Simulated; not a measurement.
# UB3LYP/def2-TZVP run of GeH3O (SMILES [O][GeH3])

Aim: the vertical ionisation energy of GeH3O at UB3LYP/def2-TZVP, from 2 runs. 

Program for the calculation: unnamed code.

53 further runs of the same task are left out: 1 that didn't finish, 52 set aside as unsound or not needed. Runs told in other sessions of the task aren't counted.

**1. The system as given**

GeH3O: 5 atoms, total charge 0, spin state doublet. As SMILES, `[O][GeH3]`. Geometry: relaxed at PBE0-D4/def2-TZVP.

Bond lengths: O1–Ge2 1.795 Å, Ge2–H3 1.536 Å, Ge2–H4 1.536 Å, Ge2–H5 1.537 Å. Angles: O1–Ge2–H3 109.7°, O1–Ge2–H4 109.7°, O1–Ge2–H5 102.4°, H3–Ge2–H4 111.5°, H3–Ge2–H5 111.6°, H4–Ge2–H5 111.6°.

**2. The energy at UB3LYP/def2-TZVP**

Contents of in.yaml:

```yaml
crystal:
  periodic: [false, false, false]
  atoms:
    - {symbol: O, position_ang: [-1.443900, 0.418600, 0.777300]}
    - {symbol: Ge, position_ang: [0.072300, -0.056300, -0.056900]}
    - {symbol: H, position_ang: [-0.162200, -0.091200, -1.574700]}
    - {symbol: H, position_ang: [0.548000, -1.418100, 0.471500]}
    - {symbol: H, position_ang: [1.035700, 1.073400, 0.341400]}
basis:
  gaussian:
    orbitals: def2-TZVP
accuracy: high
hamiltonian:
  xc: {name: B3LYP}
output:
  orbitals: {seedname: orbitals}
magnetization:
  spin_polarized: true
  initial_magnetization: 1
```

The run is started by

```console
$ dft run in.yaml --threads 1 --pin off --max-ram 3480MiB --events-out events.jsonl --progress --plain --runs-dir runs
```

Standard output:

```text
Warning: RAYON_NUM_THREADS=1 ignored (pool sized by the plan → 1); use --threads N
Functional definition: B3LYP
  name "B3LYP"
  parameter a0 = 0.2
  parameter ax = 0.72
  parameter ac = 0.81
  exchange = (1 - a0 - ax)*slater_x + ax*b88_x + a0*exact_x
  correlation = (1 - ac)*vwn_rpa_c + ac*lyp_c
1610 factors; integrals over basis functions are off by at most 4.7e-9 eV
mean field evaluation 1: about -58607.0285 eV, gradient 4.3e1 eV
mean field evaluation 2: about -58495.8618 eV, gradient 1.2e2 eV
mean field evaluation 4: about -58613.8420 eV, gradient 1.1e1 eV
mean field evaluation 8: about -58614.2580 eV, gradient 1.9e-1 eV
mean field evaluation 16: about -58614.2988 eV, gradient 2.0e-3 eV
mean field evaluation 32: about -58614.2988 eV, gradient 2.1e-6 eV
mean field -58614.29880494 eV, -2154.0357508829 hartree, gradient 9.3e-8 eV, S^2 0.753969; 2 other end points of the search recorded, 0 dependent functions left out
reference -58614.29884129 eV, -2154.0357522187 hartree; 22, 21 occupied and 75, 76 virtual orbitals, 1610 factors
Total energy: -58614.29884129 eV, -2154.0357522187 hartree
```

Run time: 24 s. Hardware: 1 thread of Arm Neoverse V1, shared host; peak memory 0.38 GiB.

**3. The singlet cation, same level**

Contents of job.yaml:

```yaml
crystal:
  periodic: [false, false, false]
  atoms:
    - {symbol: O, position_ang: [-1.443900, 0.418600, 0.777300]}
    - {symbol: Ge, position_ang: [0.072300, -0.056300, -0.056900]}
    - {symbol: H, position_ang: [-0.162200, -0.091200, -1.574700]}
    - {symbol: H, position_ang: [0.548000, -1.418100, 0.471500]}
    - {symbol: H, position_ang: [1.035700, 1.073400, 0.341400]}
basis:
  gaussian: {orbitals: def2-TZVP}
total_charge: 1
magnetization: {spin_polarized: false}
hamiltonian: {xc: {name: B3LYP}}
accuracy: high
output: {orbitals: {seedname: orbitals}}
```

The run is started by

```console
$ dft run job.yaml --threads 1 --pin off --max-ram 3480MiB --events-out events.jsonl --progress --plain --runs-dir runs
```

Standard output, cut to the lines that bear on the results:

```text
Warning: RAYON_NUM_THREADS=1 ignored (pool sized by the plan → 1); use --threads N
[... 7 set-up lines as earlier in the session ...]
1608 factors; integrals over basis functions are off by at most 4.8e-9 eV
mean field evaluation 1: about -58565.6596 eV, gradient 1.2e2 eV
mean field evaluation 2: about -58263.1509 eV, gradient 2.3e2 eV
mean field evaluation 4: about -58588.7199 eV, gradient 6.7e1 eV
mean field evaluation 8: about -58601.4990 eV, gradient 1.1e0 eV
mean field evaluation 16: about -58601.5751 eV, gradient 4.1e0 eV
mean field evaluation 32: about -58601.6800 eV, gradient 3.0e-8 eV
mean field evaluation 64: about -58601.6315 eV, gradient 2.9e-1 eV
mean field -58601.67998773 eV, -2153.5720179036 hartree, gradient 3.5e-8 eV, S^2 0.000000; 3 other end points of the search recorded, 0 dependent functions left out
reference -58601.68002225 eV, -2153.5720191725 hartree; 21, 21 occupied and 76, 76 virtual orbitals, 1608 factors
Total energy: -58601.68002225 eV, -2153.5720191725 hartree
```

Wall time 17 s (1 thread of Arm Neoverse V1, shared host); peak memory 0.26 GiB.

**4. What came out**

At UB3LYP/def2-TZVP:

```
                                          quantity           value
                       doublet GeH3O: total energy  -2154.03575 Eh
 doublet GeH3O: HOMO energy (highest over α and β)        -8.12 eV
  doublet GeH3O: LUMO energy (lowest over α and β)        -4.66 eV
                               doublet GeH3O: ⟨S²⟩           0.754
                      singlet cation: total energy  -2153.57202 Eh
                       singlet cation: HOMO energy       -16.09 eV
                       singlet cation: LUMO energy       -14.93 eV
                     singlet cation: HOMO–LUMO gap         1.16 eV
vertical ionisation energy (to the singlet cation)       12.619 eV
```

What this shows: Removing an electron at fixed nuclei costs 12.62 eV (291 kcal/mol). Only the singlet of the ionised species was computed; a triplet could lie lower.
